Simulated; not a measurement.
# Mg2CdSe3: a trial structure relaxed, part 2 of 3

Where does this trial cell of Mg2CdSe3 go when cell and atoms are let free?

DFT PBE, scalar-relativistic, plane waves, PAW. Earlier steps stand in the parts before.

### 3 Coarse relaxation

Contents of input.yaml:

```yaml
crystal:
  lattice:
    - [-2.03379535, 2.03379535, 8.62866291]
    - [2.03379535, -2.03379535, 8.62866291]
    - [2.03379535, 2.03379535, -8.62866291]
  atoms:
    - { symbol: Mg, position: [0.66666667, 0.66666667, 0.0] }
    - { symbol: Mg, position: [0.33333333, 0.33333333, 0.0] }
    - { symbol: Cd, position: [0.0, 0.0, 0.0] }
    - { symbol: Se, position: [0.83333333, 0.83333333, 0.0] }
    - { symbol: Se, position: [0.5, 0.5, 0.0] }
    - { symbol: Se, position: [0.16666667, 0.16666667, 0.0] }
basis:
  ecutwfc: 420
kpoints:
  mp_grid: { grid: [6, 6, 6] }
hamiltonian:
  xc: pbe
scf:
  occupations: { method: gaussian, width: 0.1 }
  lower_state_search: "off"
output:
  forces: true
  stress: true
  eigenvalues: true
relax:
  adjacent_minimum: "off"
  f_tol: 0.04
  max_steps: 70
  cell: { stress_tol: 0.4 }
```

Command:

```sh
$ dft run input.yaml --threads 1 --pin off --max-ram 2560MiB --backend cpu --events-out ev --progress --plain --runs-dir out
```

The log of the run:

```text
Warning: RAYON_NUM_THREADS=1 ignored (pool sized by the plan → 1); use --threads N
basis.fft_grid_basis auto: the FFT boxes are laid along the combinations [[1, 0, 1], [0, 1, 1], [0, 0, 1]] of the cell's own vectors, 4.068, 4.068 and 9.095 Å long. The dense box has 30×30×64 points. Along the cell's own vectors, as sized, it would have 64×64×64, 4.55 times as many. Of the 16 symmetry operations that the crystal satisfies within crystal.symmetry.tolerance (time reversal apart; of a slab, those that keep its plane) the dense box along the cell's own vectors carries 16, and the one as laid loses 12 of those. basis.fft_grid_basis: typed keeps the cell's own vectors: state it where this run's energies or levels are differenced outside the engine with another run's, or held beside a run that keeps those vectors.
Engine: dft, x86_64-unknown-linux-gnu
Pseudopotentials: kind: paw
Pseudopotential: Mg, paw, valence charge 10, recommended cutoff 420 eV (normal), Mg.paw
Pseudopotential: Cd, paw, valence charge 20, recommended cutoff 420 eV (normal), Cd.paw
Pseudopotential: Se, paw, valence charge 16, recommended cutoff 420 eV (normal), Se.paw
Functional definition: PBE
  parameter kappa = 0.804
  parameter beta = 0.06672455060314922
  exchange = pbe_x(kappa = kappa, mu = beta*pi^2/3)
  correlation = pbe_c(beta = beta)
Crystal: 6 atoms, lattice volume = 142.764 Å³
Basis set: ecut = 420 eV, 2785 PW (Γ), FFT grids on a1+a3, a2+a3, a3, exchange–correlation on 60×60×128 points (8 copies of the dense FFT grid, shifted against one another)
Bands: 53, of which v1, the nominal top of the filled ones, is band 44 counted from 1 (43 counted from 0)
Symmetry: 16 space group operations
Space group: I4/mmm (ITA 139), of the structure as read, at distance tolerance 5.2e-5 Å
k-points: 30 of 216
Non-local potential: Mg, projectors of the file, l = 0: 3, l = 1: 2, l = 2: 1
Non-local potential: Cd, projectors of the file, l = 0: 3, l = 1: 2, l = 2: 2, l = 3: 1
Non-local potential: Se, projectors of the file, l = 0: 2, l = 1: 2, l = 2: 3, l = 3: 1
PAW form: soft (Blöchl's): semilocal exchange-correlation on the pseudo side does not see the compensation charge
PAW one-centre angular grid: Mg, 110 points (default); XC on 64 Gauss nodes
PAW one-centre angular grid: Cd, 590 points (default); XC on 64 Gauss nodes
PAW one-centre angular grid: Se, 590 points (default); XC on 64 Gauss nodes
Initial density: superposition of atomic densities (neutral atoms: chi_scale 0, normalization atom), corrected by the library's trained network
Initial wavefunctions: pseudopotential atomic-orbital guess
Functional: x = pbe(κ = 0.804, μ = 0.2195149727645171), c = pbe(β = 0.06672455060314922)
SCF iter   1: F=—  HF=-28514.957816 eV  |F-HF|=—  |Δ(HF+E_count)|=         —  Δρ=9.87e-4  dr2=2.70e-3  ethr=1.77e-3  ⟨swp⟩=6.7  Hψ=5667  notcnv=0  defer=14
preconditioner: auto → Resta (q_TF=auto, 2.517 Å⁻¹)  ε∞=3.9  [insulator: Δε(μ)=0.580 eV  Ē_g=10.586 eV  σ=0.100 eV  W_gap=1.00  n_scr=42 (ndim 8)  ℏωp=18.1 eV  f_vac=0.013  D(μ)=0.00/eV (n_scr^D=0)  ε∞_Penn≈3.9]
SCF iter   2: F=—  HF=-28514.958298 eV  |F-HF|=—  |Δ(HF+E_count)|=   4.82e-4  Δρ=5.21e-4  dr2=7.85e-4  ethr=3.07e-6  ⟨swp⟩=2.1  Hψ=2337  notcnv=0  defer=17
SCF iter   3: F=—  HF=-28514.958240 eV  |F-HF|=—  |Δ(HF+E_count)|=   5.77e-5  Δρ=1.58e-4  dr2=4.07e-5  ethr=8.92e-7  ⟨swp⟩=2.0  Hψ=1977  notcnv=0  defer=17
SCF iter   4: F=—  HF=-28514.958272 eV  |F-HF|=—  |Δ(HF+E_count)|=   3.19e-5  Δρ=6.57e-5  dr2=7.77e-6  ethr=4.62e-8  ⟨swp⟩=2.0  Hψ=2784  notcnv=0  defer=17
SCF iter   5: F=—  HF=-28514.958275 eV  |F-HF|=—  |Δ(HF+E_count)|=   2.60e-6  Δρ=1.84e-5  dr2=7.89e-7  ethr=8.83e-9  ⟨swp⟩=3.0  Hψ=2786  notcnv=0  defer=17
SCF iter   6: F=-28514.958275 eV  HF=-28514.958275 eV  |F-HF|=4.11e-8  |Δ(HF+E_count)|=   1.55e-7  Δρ=6.63e-6  dr2=6.93e-8  ethr=1.14e-10  ⟨swp⟩=7.9  Hψ=7544  notcnv=0
SCF 1 converged in 6 iterations: F = -28514.958275 eV  dr2 = 6.93e-8
relax step   1: F+E_penalty+E_count = -28514.95827487 eV  Δ(F+E_penalty+E_count) = +0.000e0 eV  max|allowed force component| = 2.434e-1 eV/Å  Δτ_max = 0.0000 Å  P = -4.116 GPa  Ω = 142.764 Å³  (6 SCF iters, dr2 threshold 1.00e-7 eV, accepted)
Crystal: 6 atoms, lattice volume = 125.717 Å³
Basis set: ecut = 420 eV, 2527 PW (Γ), FFT grids on a1+a3, a2+a3, a3, exchange–correlation on 60×60×128 points (8 copies of the dense FFT grid, shifted against one another)
Initial density: handed on by an earlier stage of this run
Initial wavefunctions: those handed on with the density
iter 1 solved again at ethr=6.29e-5 eV; its pass at ethr=3.10e-3 eV (dr2=5.53e-2 eV) is discarded
SCF iter   1: F=—  HF=-28515.091836 eV  |F-HF|=—  |Δ(HF+E_count)|=         —  Δρ=6.49e-3  dr2=5.47e-2  ethr=6.29e-5  ⟨swp⟩=1.6  Hψ=7590  notcnv=0
preconditioner: auto → Resta (q_TF=auto, 2.571 Å⁻¹)  ε∞=4.0  [insulator: Δε(μ)=0.512 eV  Ē_g=11.190 eV  σ=0.100 eV  W_gap=1.00  n_scr=42 (ndim 8)  ℏωp=19.3 eV  f_vac=0.000  D(μ)=0.00/eV (n_scr^D=0)  ε∞_Penn≈4.0]
SCF iter   2: F=—  HF=-28515.072974 eV  |F-HF|=—  |Δ(HF+E_count)|=   1.89e-2  Δρ=3.38e-3  dr2=1.49e-2  ethr=6.21e-5  ⟨swp⟩=2.0  Hψ=2239  notcnv=0  defer=1
SCF iter   3: F=—  HF=-28515.068474 eV  |F-HF|=—  |Δ(HF+E_count)|=   4.50e-3  Δρ=8.13e-4  dr2=1.04e-3  ethr=1.70e-5  ⟨swp⟩=2.7  Hψ=2620  notcnv=0  defer=1
SCF iter   4: F=—  HF=-28515.068448 eV  |F-HF|=—  |Δ(HF+E_count)|=   2.59e-5  Δρ=3.14e-4  dr2=1.42e-4  ethr=1.18e-6  ⟨swp⟩=2.1  Hψ=2794  notcnv=0  defer=1
SCF iter   5: F=—  HF=-28515.068473 eV  |F-HF|=—  |Δ(HF+E_count)|=   2.41e-5  Δρ=8.00e-5  dr2=8.15e-6  ethr=1.61e-7  ⟨swp⟩=2.0  Hψ=2730  notcnv=0  defer=4
SCF iter   6: F=—  HF=-28515.068477 eV  |F-HF|=—  |Δ(HF+E_count)|=   4.80e-6  Δρ=3.11e-5  dr2=1.11e-6  ethr=9.26e-9  ⟨swp⟩=2.0  Hψ=2876  notcnv=0  defer=4
SCF iter   7: F=-28515.068478 eV  HF=-28515.068478 eV  |F-HF|=2.60e-9  |Δ(HF+E_count)|=   5.96e-7  Δρ=1.04e-5  dr2=9.14e-8  ethr=6.82e-10  ⟨swp⟩=5.9  Hψ=6721  notcnv=0
SCF 2 converged in 7 iterations: F = -28515.068478 eV  dr2 = 9.14e-8
relax step   2: F+E_penalty+E_count = -28515.06847798 eV  Δ(F+E_penalty+E_count) = -1.102e-1 eV  max|allowed force component| = 2.211e-1 eV/Å  Δτ_max = 0.0844 Å  P = +2.995 GPa  Ω = 125.717 Å³  energy of the carried Pulay correction = +1.829e-3 eV  (7 SCF iters, dr2 threshold 6.00e-7 eV, accepted)
Crystal: 6 atoms, lattice volume = 132.311 Å³
Basis set: ecut = 420 eV, 2601 PW (Γ), FFT grids on a1+a3, a2+a3, a3, exchange–correlation on 60×60×128 points (8 copies of the dense FFT grid, shifted against one another)
iter 1 solved again at ethr=1.50e-5 eV; its pass at ethr=3.10e-3 eV (dr2=1.32e-2 eV) is discarded
SCF iter   1: F=—  HF=-28515.131569 eV  |F-HF|=—  |Δ(HF+E_count)|=         —  Δρ=3.21e-3  dr2=1.29e-2  ethr=1.50e-5  ⟨swp⟩=1.7  Hψ=6751  notcnv=0
preconditioner: auto → Resta (q_TF=auto, 2.549 Å⁻¹)  ε∞=3.9  [insulator: Δε(μ)=0.669 eV  Ē_g=10.973 eV  σ=0.100 eV  W_gap=1.00  n_scr=42 (ndim 8)  ℏωp=18.8 eV  f_vac=0.008  D(μ)=0.00/eV (n_scr^D=0)  ε∞_Penn≈3.9]
SCF iter   2: F=—  HF=-28515.127500 eV  |F-HF|=—  |Δ(HF+E_count)|=   4.07e-3  Δρ=1.64e-3  dr2=3.44e-3  ethr=1.46e-5  ⟨swp⟩=2.0  Hψ=1864  notcnv=0
SCF iter   3: F=—  HF=-28515.126605 eV  |F-HF|=—  |Δ(HF+E_count)|=   8.95e-4  Δρ=3.69e-4  dr2=2.25e-4  ethr=3.91e-6  ⟨swp⟩=2.0  Hψ=2578  notcnv=0
SCF iter   4: F=—  HF=-28515.126619 eV  |F-HF|=—  |Δ(HF+E_count)|=   1.43e-5  Δρ=1.53e-4  dr2=3.43e-5  ethr=2.56e-7  ⟨swp⟩=2.0  Hψ=2820  notcnv=0
SCF iter   5: F=—  HF=-28515.126620 eV  |F-HF|=—  |Δ(HF+E_count)|=   8.75e-7  Δρ=4.06e-5  dr2=2.51e-6  ethr=3.89e-8  ⟨swp⟩=2.0  Hψ=2820  notcnv=0
SCF iter   6: F=-28515.126622 eV  HF=-28515.126622 eV  |F-HF|=5.56e-8  |Δ(HF+E_count)|=   1.49e-6  Δρ=1.59e-5  dr2=3.70e-7  ethr=6.82e-10  ⟨swp⟩=6.1  Hψ=6691  notcnv=0
SCF 3 converged in 6 iterations: F = -28515.126622 eV  dr2 = 3.70e-7
relax step   3: F+E_penalty+E_count = -28515.12662179 eV  Δ(F+E_penalty+E_count) = -5.814e-2 eV  max|allowed force component| = 5.507e-2 eV/Å  Δτ_max = 0.0429 Å  P = -0.351 GPa  Ω = 132.311 Å³  energy of the carried Pulay correction = +1.095e-3 eV  (6 SCF iters, dr2 threshold 6.00e-7 eV, accepted)
Crystal: 6 atoms, lattice volume = 131.601 Å³
iter 1 solved again at ethr=3.71e-7 eV; its pass at ethr=3.10e-3 eV (dr2=3.27e-4 eV) is discarded
SCF iter   1: F=—  HF=-28515.128202 eV  |F-HF|=—  |Δ(HF+E_count)|=         —  Δρ=4.89e-4  dr2=3.10e-4  ethr=3.71e-7  ⟨swp⟩=2.0  Hψ=6506  notcnv=0
preconditioner: auto → Resta (q_TF=auto, 2.551 Å⁻¹)  ε∞=4.0  [insulator: Δε(μ)=0.603 eV  Ē_g=10.986 eV  σ=0.100 eV  W_gap=1.00  n_scr=42 (ndim 8)  ℏωp=18.9 eV  f_vac=0.004  D(μ)=0.00/eV (n_scr^D=0)  ε∞_Penn≈4.0]
SCF iter   2: F=—  HF=-28515.128128 eV  |F-HF|=—  |Δ(HF+E_count)|=   7.47e-5  Δρ=2.42e-4  dr2=7.17e-5  ethr=3.52e-7  ⟨swp⟩=1.8  Hψ=1682  notcnv=0
SCF iter   3: F=—  HF=-28515.128112 eV  |F-HF|=—  |Δ(HF+E_count)|=   1.57e-5  Δρ=4.17e-5  dr2=2.75e-6  ethr=8.15e-8  ⟨swp⟩=2.0  Hψ=2578  notcnv=0
SCF iter   4: F=—  HF=-28515.128112 eV  |F-HF|=—  |Δ(HF+E_count)|=   5.53e-8  Δρ=1.96e-5  dr2=5.72e-7  ethr=3.12e-9  ⟨swp⟩=2.0  Hψ=2730  notcnv=0
SCF iter   5: F=-28515.128112 eV  HF=-28515.128112 eV  |F-HF|=7.62e-9  |Δ(HF+E_count)|=   1.92e-8  Δρ=5.63e-6  dr2=4.52e-8  ethr=2.15e-10  ⟨swp⟩=5.6  Hψ=6395  notcnv=0
SCF 4 converged in 5 iterations: F = -28515.128112 eV  dr2 = 4.52e-8
relax step   4: F+E_penalty+E_count = -28515.12811204 eV  Δ(F+E_penalty+E_count) = -1.490e-3 eV  max|allowed force component| = 1.879e-2 eV/Å  Δτ_max = 0.0078 Å  P = -0.035 GPa  Ω = 131.601 Å³  energy of the carried Pulay correction = +1.172e-3 eV  (5 SCF iters, dr2 threshold 1.90e-7 eV, accepted)
Basis set: ecut = 420 eV, 2601 PW (Γ), FFT grids on a1+a3, a2+a3, a3, exchange–correlation on 54×54×120 points (8 copies of the dense FFT grid, shifted against one another)
Initial wavefunctions: pseudopotential atomic-orbital guess (no wavefunctions were taken with the density)
iter 1 solved again at ethr=1.05e-7 eV; its pass at ethr=3.10e-3 eV (dr2=9.20e-5 eV) is discarded
SCF iter   1: F=—  HF=-28515.126825 eV  |F-HF|=—  |Δ(HF+E_count)|=         —  Δρ=1.08e-4  dr2=2.47e-6  ethr=1.05e-7  ⟨swp⟩=3.0  Hψ=9262  notcnv=0
preconditioner: auto → Resta (q_TF=auto, 2.551 Å⁻¹)  ε∞=4.0  [insulator: Δε(μ)=0.613 eV  Ē_g=10.988 eV  σ=0.100 eV  W_gap=1.00  n_scr=42 (ndim 8)  ℏωp=18.9 eV  f_vac=0.005  D(μ)=0.00/eV (n_scr^D=0)  ε∞_Penn≈4.0]
SCF iter   2: F=—  HF=-28515.126806 eV  |F-HF|=—  |Δ(HF+E_count)|=   1.88e-5  Δρ=5.17e-5  dr2=7.34e-7  ethr=2.81e-9  ⟨swp⟩=2.0  Hψ=2900  notcnv=0
SCF iter   3: F=—  HF=-28515.126807 eV  |F-HF|=—  |Δ(HF+E_count)|=   6.86e-7  Δρ=1.54e-5  dr2=6.65e-8  ethr=8.34e-10  ⟨swp⟩=2.0  Hψ=1797  notcnv=0
SCF iter   4: F=-28515.126807 eV  HF=-28515.126807 eV  |F-HF|=3.31e-10  |Δ(HF+E_count)|=   5.95e-8  Δρ=1.50e-6  dr2=1.84e-9  ethr=4.36e-12  ⟨swp⟩=3.9  Hψ=6699  notcnv=0
SCF 5 converged in 4 iterations: F = -28515.126807 eV  dr2 = 1.84e-9
relax step   5: F+E_penalty+E_count = -28515.12680698 eV  Δ(F+E_penalty+E_count) = +1.305e-3 eV  max|allowed force component| = 1.877e-2 eV/Å  Δτ_max = 0.0000 Å  P = -0.032 GPa  Ω = 131.601 Å³  stress off target by 3.46e-2 GPa  SCF on the basis re-selected at this cell (its energy is not comparable with the rows above)  (4 SCF iters)
basis re-selected at this cell: Δ(F+E_penalty+E_count) = +1.305e-3 eV, ΔP = +0.003 GPa vs the last step (what re-selecting the basis moved, of the pressure what is left beyond the Pulay correction that the steps carried, after the strain that the cell walked since its last selection, with what the two solves' SCF thresholds leave and, on support functions, any second-order correction that the steps lacked; it is no measure of the basis error at this ecutwfc). The dense FFT grid was sized anew with the basis: this SCF ran on 27×27×60 points, the steps before it on 30×30×64, so part of this shift can come from that change (see relax.cell in the input reference). This SCF's stress stands 3.46e-2 GPa from its target on what of the cell is left free (relax.cell.stress_tol is 4.00e-1 GPa) and its largest allowed force component is 1.88e-2 eV/Å (relax.f_tol is 4.00e-2 eV/Å): within both
SCF converged after 4 iterations
Free energy (F): -28515.126807 eV
Harris-Foulkes:  -28515.126807 eV  (|F-HF|=3.31e-10)
Internal energy: -28515.126807 eV  (E = F + TS)
E sigma→0 (E₀):  -28515.126807 eV
Entropy (-TS):   -0.000000 eV (-0.000 meV/atom)
Fermi energy:    8.773757 eV
--- Per-component energies (eV) ---
  E_band       = -2239.851939
  E_kinetic    = 1015.433641
  E_local      = -13658.592021  (includes V_loc(G=0)·N_el)
  E_nonlocal   = -1564.286772
  E_hartree    = 6251.323439
  E_xc         = -549.450566
  E_vxc        = -593.888488  (∫ρ·V_xc dr)
  E_paw        = -10402.948223  (= ΣΔE_a)
  E_vpaw       = 58.838173  (= ΣTr[D̂ρ^β])
  E_aug_tail   = -0.001795  (compensation charges beyond the density's cutoff)
  E_ewald      = -9606.604511
  E_smearing   = -0.000000  (= −TS)
  E_closure    = 0.000000  (closes the sum)
  Σ components = -28515.126807   (vs F -28515.126807, Δ=0.00e0)
--- Forces (eV/Å), atoms counted from 1 ---
  atom   1  Mg    -0.00000000    -0.00000000     0.01876883
  atom   2  Mg     0.00000000     0.00000000    -0.01876883
  atom   3  Cd     0.00000000    -0.00000000     0.00000000
  atom   4  Se     0.00000000    -0.00000000    -0.00610826
  atom   5  Se     0.00000000    -0.00000000     0.00000000
  atom   6  Se     0.00000000     0.00000000     0.00610826
  max |Σ_I F_I| component: 8.67e-19 eV/Å
--- Stress (GPa, compression-positive) ---
       -0.031288      -0.000000       0.000000
       -0.000000      -0.031288       0.000000
        0.000000       0.000000      -0.034605
  P = ⅓ Tr σ = -0.0324 GPa (-0.324 kbar)
--- Band table (eV; the first three rows and the last of 30) ---
  k-point 0: bands = ["-93.4870", "-67.2887", "-67.2887", "-54.5610", "-54.5610", "-54.5583", "-38.2383", "-38.2344", "-38.2014", "-38.2014", "-38.1955", "-37.9921", "-37.9920", "-37.9821", "-37.9821", "-37.9818", "-37.9818", "-37.9716", "-37.9715", "-37.9669", "-37.9668", "-34.0423", "-34.0421", "-34.0421", "-34.0417", "-34.0417", "-34.0413", "-4.5302", "-3.8484", "-3.4837", "0.4199", "0.5171", "0.6011", "0.6073", "0.6073", "4.7563", "5.0456", "6.7021", "6.7021", "6.8881", "6.8881", "8.0554", "8.0825", "8.0825", "9.3282", "10.5503", "10.9059", "12.8088", "13.6797", "16.0830", "16.0830", "16.3359", "16.3842"]
  k-point 1: bands = ["-93.4870", "-67.2887", "-67.2887", "-54.5611", "-54.5611", "-54.5583", "-38.2383", "-38.2343", "-38.2014", "-38.2014", "-38.1954", "-37.9920", "-37.9920", "-37.9821", "-37.9820", "-37.9819", "-37.9818", "-37.9717", "-37.9716", "-37.9667", "-37.9667", "-34.0424", "-34.0424", "-34.0423", "-34.0419", "-34.0417", "-34.0412", "-4.2565", "-3.6936", "-3.3826", "0.3611", "0.4723", "0.5639", "0.5879", "0.6158", "4.4171", "4.6197", "6.0703", "6.1393", "6.4318", "6.9470", "7.2260", "7.6028", "7.6158", "11.4233", "12.1988", "12.3093", "14.3449", "14.3453", "14.4435", "14.6652", "14.8585", "14.8588"]
  k-point 2: bands = ["-93.4870", "-67.2887", "-67.2887", "-54.5614", "-54.5614", "-54.5582", "-38.2384", "-38.2340", "-38.2015", "-38.2015", "-38.1953", "-37.9919", "-37.9919", "-37.9822", "-37.9821", "-37.9819", "-37.9818", "-37.9717", "-37.9717", "-37.9664", "-37.9664", "-34.0429", "-34.0428", "-34.0425", "-34.0424", "-34.0417", "-34.0414", "-3.7769", "-3.4472", "-3.2176", "0.4340", "0.5245", "0.5479", "0.6195", "0.7697", "4.3394", "4.7877", "4.9509", "5.0220", "5.1299", "6.8011", "6.8203", "7.0950", "7.4054", "10.1527", "11.3159", "11.7291", "13.2914", "15.0801", "15.0855", "15.8602", "16.1268", "16.6230"]
  k-point 29: bands = ["-93.4870", "-67.2887", "-67.2887", "-54.5610", "-54.5610", "-54.5583", "-38.2383", "-38.2344", "-38.2014", "-38.2014", "-38.1955", "-37.9921", "-37.9920", "-37.9821", "-37.9821", "-37.9818", "-37.9818", "-37.9716", "-37.9715", "-37.9669", "-37.9668", "-34.0423", "-34.0421", "-34.0421", "-34.0417", "-34.0417", "-34.0412", "-4.3615", "-4.1514", "-3.3691", "0.4199", "0.5171", "0.6076", "0.6076", "0.7070", "4.2207", "6.3498", "6.4202", "6.4506", "6.4506", "7.4264", "7.4264", "7.7718", "7.7718", "9.1236", "11.9216", "12.1266", "12.6627", "14.2530", "14.8356", "14.8578", "15.3863", "16.5361"]
--- Relaxed structure (4 steps of the walk, 4 accepted, 1 SCFs on fresh bases) ---
  F+E_penalty+E_count = -28515.12680698 eV   max|allowed force component| = 1.877e-2 eV/Å   (the final SCF, on the basis selected at the relaxed cell)
  cell:  # Å, volume = 131.6005 Å³
    - [-1.9789805618729601, 1.9789805618729601, 8.400681033371429]
    - [1.9789805618729601, -1.9789805618729601, 8.400681033371429]
    - [1.9789805618729601, 1.9789805618729601, -8.400681033371429]
  atoms:
    - { symbol: Mg, position: [0.6665631663207015, 0.6665631663207015, -8.39779366515726e-36] }
    - { symbol: Mg, position: [0.33343683367929877, 0.33343683367929877, 7.186498066835422e-36] }
    - { symbol: Cd, position: [-3.3506996662762284e-20, -3.350699666276226e-20, 1.46421763727758e-35] }
    - { symbol: Se, position: [0.8304748854804266, 0.8304748854804266, -2.683738351663468e-35] }
    - { symbol: Se, position: [0.5000000000000001, 0.5000000000000001, -4.7768868536733485e-35] }
    - { symbol: Se, position: [0.16952511451957358, 0.16952511451957358, -1.413898054669933e-35] }
```

Run time: 59 s. Hardware: 1 thread of Intel Xeon Platinum 8259CL at 2.50GHz (Skylake/Cascade Lake), shared host; peak memory 0.57 GiB.

The steps of the relaxation:

```csv
step,energy from step 1 (eV/cell),largest force component (eV/Å),pressure (GPa),volume (Å³)
1,0.0000,0.2434,-4.12,142.76
2,-0.1102,0.2211,3.00,125.72
3,-0.1683,0.0551,-0.35,132.31
4,-0.1698,0.0188,-0.04,131.60
5,-0.1685,0.0188,-0.03,131.60
```

Step 1 is the start. Step 5 repeats the geometry before it on a plane-wave basis chosen anew for that cell, so its energy need not be comparable with the rows above.

Lengths and angles in the start's conventional setting:

|  | before | after | change |
| --- | --- | --- | --- |
| a (Å) | 4.068 | 3.958 | -2.7 % |
| b (Å) | 4.068 | 3.958 | -2.7 % |
| c (Å) | 17.257 | 16.801 | -2.6 % |
| volume (Å³/atom) | 23.79 | 21.93 | -7.8 % |
| shortest distance (Å) | 2.876 | 2.754 | -4.3 % |
| space group (0.01 Å) | I4/mmm | I4/mmm | same |

The run keeps the 16 symmetry operations of the start, so it could not have lowered the symmetry.

[end of part 2 of 3]
